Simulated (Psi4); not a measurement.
# UDSD-PBEP86/def2-TZVPP (density fitting for correlation) run of GeH3 (SMILES [GeH3])

Aim: the energy change on altering one bond length of GeH3 at UDSD-PBEP86/def2-TZVPP (density fitting for correlation), from 2 runs. 

The calculation is run with Psi4 1.11.

### Step 1. The system as given

GeH3 has 4 atoms, charge 0, and is taken as a doublet. As SMILES, `[GeH3]`. The coordinates come from a PBE0-D4/def2-TZVP relaxation.

Bond lengths: Ge1–H2 1.539 Å, Ge1–H3 1.539 Å, Ge1–H4 1.539 Å. Angles: H2–Ge1–H3 111.1°, H2–Ge1–H4 111.1°, H3–Ge1–H4 111.1°.

### Step 2. The energy at UDSD-PBEP86/def2-TZVPP (density fitting for correlation)

File job.json:

```json
{
  "schema_name": "qcschema_input",
  "schema_version": 1,
  "molecule": {
    "schema_name": "qcschema_molecule",
    "schema_version": 2,
    "symbols": ["Ge", "H", "H", "H"],
    "geometry": [0.40553523, -0.23791652, -0.4712977, 1.99366106, 0.20711398, 1.92430811, -1.66825022, -2.22212895, -0.00018897, -0.73094607, 2.25293149, -1.45282144],
    "molecular_charge": 0,
    "molecular_multiplicity": 2,
    "fix_symmetry": "c1"
  },
  "driver": "energy",
  "model": {
    "method": "dsd-pbep86",
    "basis": "def2-TZVPP"
  },
  "keywords": {
    "reference": "uks",
    "puream": true,
    "e_convergence": 1e-09,
    "d_convergence": 1e-08,
    "scf_type": "pk",
    "dft_radial_points": 99,
    "dft_spherical_points": 590,
    "num_frozen_docc": 9,
    "maxiter": 100
  }
}
```

Run with:

```
$ psi4 --qcschema job.json -n 1 --memory 2200MB
```

stdout:

```text
[...]
  Running in c1 symmetry.
[...]
  Nuclear repulsion =   33.632092844370980
[...]
  Multiplicity = 2
[...]
  Nalpha       = 18
  Nbeta        = 17
[...]
    Number of basis functions: 90
[...]
   @UKS iter   1: -2076.40288659678436   -2.46405e+00   3.18813e-02 ADIIS/DIIS
[...]
   @UKS iter  12: -2077.79429420704400   -1.45519e-11   3.50561e-09 DIIS
[...]
   @S^2 Observed:                7.536011851E-01
[...]
    Orbital Energies [Eh]
    ---------------------
    Alpha Occupied:
       1A   -402.966000     2A    -51.317936     3A    -45.551331
       4A    -45.548330     5A    -45.548330     6A     -6.854640
       7A     -4.900544     8A     -4.893493     9A     -4.893493
      10A     -1.489724    11A     -1.488989    12A     -1.488989
      13A     -1.484867    14A     -1.484867    15A     -0.679698
      16A     -0.439653    17A     -0.439650    18A     -0.295451
    Alpha Virtual:
      19A      0.099304    20A      0.112411    21A      0.112413
      22A      0.210159    23A      0.240018    24A      0.240019
      25A      0.261664    26A      0.261664    27A      0.365650
[...]
  @UKS Final Energy: -2077.79429420704400
   => Energetics <=
    Nuclear Repulsion Energy =             33.6320928443709803
    One-Electron Energy =               -2963.7909329393914959
    Two-Electron Energy =                 875.0742897981531314
    DFT Exchange-Correlation Energy =     -22.7097439101766483
    Empirical Dispersion Energy =           0.0000000000000000
    VV10 Nonlocal Energy =                  0.0000000000000000
    Total Energy =                      -2077.7942942070440040
  UHF NO Occupations:
  HONO-2 :   16  A 1.9997998
  HONO-1 :   17  A 1.9986501
[...]
 Multipole Moments:
 ------------------------------------------------------------------------------------
     Multipole            Electronic (a.u.)      Nuclear  (a.u.)        Total (a.u.)
 ------------------------------------------------------------------------------------
 L = 1.  Multiply by 2.5417464519 to convert [e a0] to [Debye]
 Dipole X            :          0.8930160           -0.8784999            0.0145161
 Dipole Y            :         -0.5238878            0.5153921           -0.0084957
 Dipole Z            :         -1.0378070            1.0209594           -0.0168476
 Magnitude           :                                                    0.0238062
[...]
```

The result, in JSON:

```text
{
 "driver": "energy",
 "model": {
  "method": "dsd-pbep86",
  "basis": "def2-TZVPP"
 },
 "success": true,
 "return_result": -2077.9262371411246,
 "properties": {
  "calcinfo_nbasis": 90,
  "calcinfo_nmo": 90,
  "calcinfo_nalpha": 18,
  "calcinfo_nbeta": 17,
  "calcinfo_natom": 4,
  "nuclear_repulsion_energy": 33.63209284437098,
  "return_energy": -2077.9262371411246,
  "scf_one_electron_energy": -2963.7909329393915,
  "scf_two_electron_energy": 875.0742897981531,
  "scf_xc_energy": -22.70974391017665,
  "scf_dipole_moment": [0.01451605362253705, -0.008495744808408312, -0.016847623139424117],
  "scf_total_energy": -2077.794294207044,
  "scf_iterations": 12
 }
}
```

Run time: 9.3 s. Hardware: 1 thread of Intel Xeon 6975P-C (Granite Rapids), shared host; peak memory 0.89 GiB.

### Step 3. The distorted shape, same level

File run.py:

```python
import psi4

psi4.set_memory(2200000000)
psi4.set_num_threads(1)
psi4.set_output_file('output.dat', False)

molecule = psi4.geometry("""
0 2
Ge     0.304821    -0.323639    -0.171480
H      1.145221    -0.088139     1.096220
H     -0.792579    -1.373639     0.077820
H     -0.386800     1.192200    -0.768800
units angstrom
symmetry c1
""")

psi4.set_options({
    'basis': 'def2-TZVPP',
    'reference': 'uks',
    'puream': True,
    'e_convergence': 1e-09,
    'd_convergence': 1e-08,
    'scf_type': 'pk',
    'dft_radial_points': 99,
    'dft_spherical_points': 590,
    'num_frozen_docc': 9,
    'maxiter': 100,
})

result = psi4.energy('dsd-pbep86')
print(f'total energy {result:.8f} hartree = {result * 27.211386:.5f} eV')
```

Run with:

```
$ python run.py
```

output.dat:

```text
[...]
  Running in c1 symmetry.
[...]
  Nuclear repulsion =   32.167327844670794
[...]
  Multiplicity = 2
[...]
  Nalpha       = 18
  Nbeta        = 17
[...]
    Number of basis functions: 90
[...]
   @UKS iter   1: -2076.35100524811151   -2.53212e+00   3.19661e-02 ADIIS/DIIS
[...]
   @UKS iter  14: -2077.78136368891955   -1.13687e-11   4.13564e-09 DIIS
[...]
   @S^2 Observed:                7.533839518E-01
[...]
    Orbital Energies [Eh]
    ---------------------
    Alpha Occupied:
       1A   -402.976310     2A    -51.327031     3A    -45.560362
       4A    -45.557763     5A    -45.557336     6A     -6.863064
       7A     -4.908727     8A     -4.901886     9A     -4.901606
      10A     -1.498010    11A     -1.496945    12A     -1.496751
      13A     -1.493512    14A     -1.492641    15A     -0.670077
      16A     -0.444792    17A     -0.416126    18A     -0.298409
    Alpha Virtual:
      19A      0.070856    20A      0.105393    21A      0.111172
      22A      0.211119    23A      0.239099    24A      0.239233
      25A      0.259088    26A      0.263246    27A      0.363027
[...]
  @UKS Final Energy: -2077.78136368891955
   => Energetics <=
    Nuclear Repulsion Energy =             32.1673278446707940
    One-Electron Energy =               -2960.6613043547990856
    Two-Electron Energy =                 873.4095423611673823
    DFT Exchange-Correlation Energy =     -22.6969295399583579
    Empirical Dispersion Energy =           0.0000000000000000
    VV10 Nonlocal Energy =                  0.0000000000000000
    Total Energy =                      -2077.7813636889195550
  UHF NO Occupations:
  HONO-2 :   16  A 1.9998326
  HONO-1 :   17  A 1.9986918
[...]
 Multipole Moments:
 ------------------------------------------------------------------------------------
     Multipole            Electronic (a.u.)      Nuclear  (a.u.)        Total (a.u.)
 ------------------------------------------------------------------------------------
 L = 1.  Multiply by 2.5417464519 to convert [e a0] to [Debye]
 Dipole X            :          1.0422369           -0.9708335            0.0714034
 Dipole Y            :         -0.8665520            0.7177612           -0.1487908
 Dipole Z            :         -0.8892212            0.9412148            0.0519936
 Magnitude           :                                                    0.1730332
[...]
```

Standard output:

```text
total energy -2077.91308593 hartree = -56542.89506 eV
```

Wall time 10 s (1 thread of Intel Xeon 6975P-C (Granite Rapids), shared host); peak memory 0.88 GiB.

### Step 4. Summary of results

Level: UDSD-PBEP86/def2-TZVPP (density fitting for correlation), 9 core orbitals frozen.

| quantity | value |
| --- | --- |
| first shape: total energy | -2077.92624 Eh |
| first shape: HOMO energy (SCF part's orbitals) (highest over α and β) | -8.04 eV |
| first shape: LUMO energy (SCF part's orbitals) (lowest over α and β) | -0.52 eV |
| first shape: ⟨S²⟩ | 0.754 |
| distorted shape: total energy | -2077.91309 Eh |
| distorted shape: HOMO energy (SCF part's orbitals) (highest over α and β) | -8.12 eV |
| distorted shape: LUMO energy (SCF part's orbitals) (lowest over α and β) | -0.67 eV |
| distorted shape: ⟨S²⟩ | 0.753 |
| energy change with the Ge1–H4 bond stretched from 1.539 to 1.770 Å | 0.358 eV |

What this shows: With the Ge1–H4 bond stretched from 1.539 to 1.770 Å the energy rises by 0.36 eV (8.3 kcal/mol). The first shape isn't relaxed at this level, so the change isn't measured from a minimum.
